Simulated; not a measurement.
# C2H5BO2, SMILES C=COBO: a ladder of methods at one geometry

Program: an electronic-structure code through its Python package.

The script, `methods_c2h5bo2.py`:
```python
"""C2H5BO2 at several levels of theory."""

from pathlib import Path

import dft as az
import numpy as np

BASIS_SET = "def2-SVP"


def main() -> None:
    geometry_ang = [
        ("C", [0.0337, -0.9884, 1.4932]),
        ("C", [0.9493, -0.6994, 0.5947]),
        ("O", [0.7504, 0.0655, -0.5868]),
        ("B", [-0.4281, 0.614, -1.1153]),
        ("O", [-0.4873, 1.3974, -2.3494]),
        ("H", [0.2035, -1.5225, 2.3575]),
        ("H", [-0.9907, -0.5585, 1.3732]),
        ("H", [1.9766, -1.0821, 0.7861]),
        ("H", [-1.5346, 0.3833, -0.5576]),
        ("H", [-0.3898, 2.3396, -1.9925]),
    ]
    system = az.Crystal.molecule()
    for symbol, xyz in geometry_ang:
        system = system.atom(symbol, xyz)

    setup = system.calculation().basis(gaussian=BASIS_SET)

    print("functional    E (Ha)        dipole (D)   HOMO (eV)  LUMO (eV)")
    for name in ["pbe", "r2scan0", "cam_b3lyp", "r2scan"]:
        r = setup.functional(name).forces().orbitals().run(threads=1, pin="off", runs_dir="runs").report
        lines = Path(r["orbitals_path"]).read_text().splitlines()
        field_of = lambda key: [line.split("=")[1].strip() for line in lines if line.startswith(key)]
        orbitals = [(27.211386 * float(e), s, float(n)) for e, s, n in zip(field_of("Ene="), field_of("Spin="), field_of("Occup="))]
        homo = max(e for e, _, n in orbitals if n > 0.5)
        lumo = min(e for e, _, n in orbitals if n < 0.5)
        dipole = 4.803205 * np.linalg.norm(r["charge_distribution"]["dipole_moment_e_ang"])
        print(f"{name:10s} {r['free_energy_ev'] / 27.211386246:14.6f} {dipole:9.3f} {homo:11.3f} {lumo:10.3f}")


if __name__ == "__main__":
    main()
```

```console
$ python methods_c2h5bo2.py
functional    E (Ha)        dipole (D)   HOMO (eV)  LUMO (eV)
pbe           -254.047314     2.078      -6.352     -1.612
r2scan0       -254.173194     2.287      -7.749     -0.409
cam_b3lyp     -254.240770     2.273      -8.899      0.599
r2scan        -254.207031     2.166      -6.602     -1.305
```

What to keep in mind:
- Total energies depend on the basis set; only differences at equal settings carry meaning.
- The geometry is a force-field or estimated start, not a minimum of this method, and the basis set is short of its limit. A lower total doesn't mark the better method: functionals have no common bound, and MP2 and coupled cluster aren't variational.
- Levels such as HOMO and LUMO are orbital energies: with these approximate functionals they aren't the ionisation energy and electron affinity, and their gap isn't the fundamental gap.
- It ran for 18 s on 1 thread of Arm Neoverse V2, on a shared host, peak memory 0.27 GiB.

(Lines on the test bed's own set-up are left out of the output.)
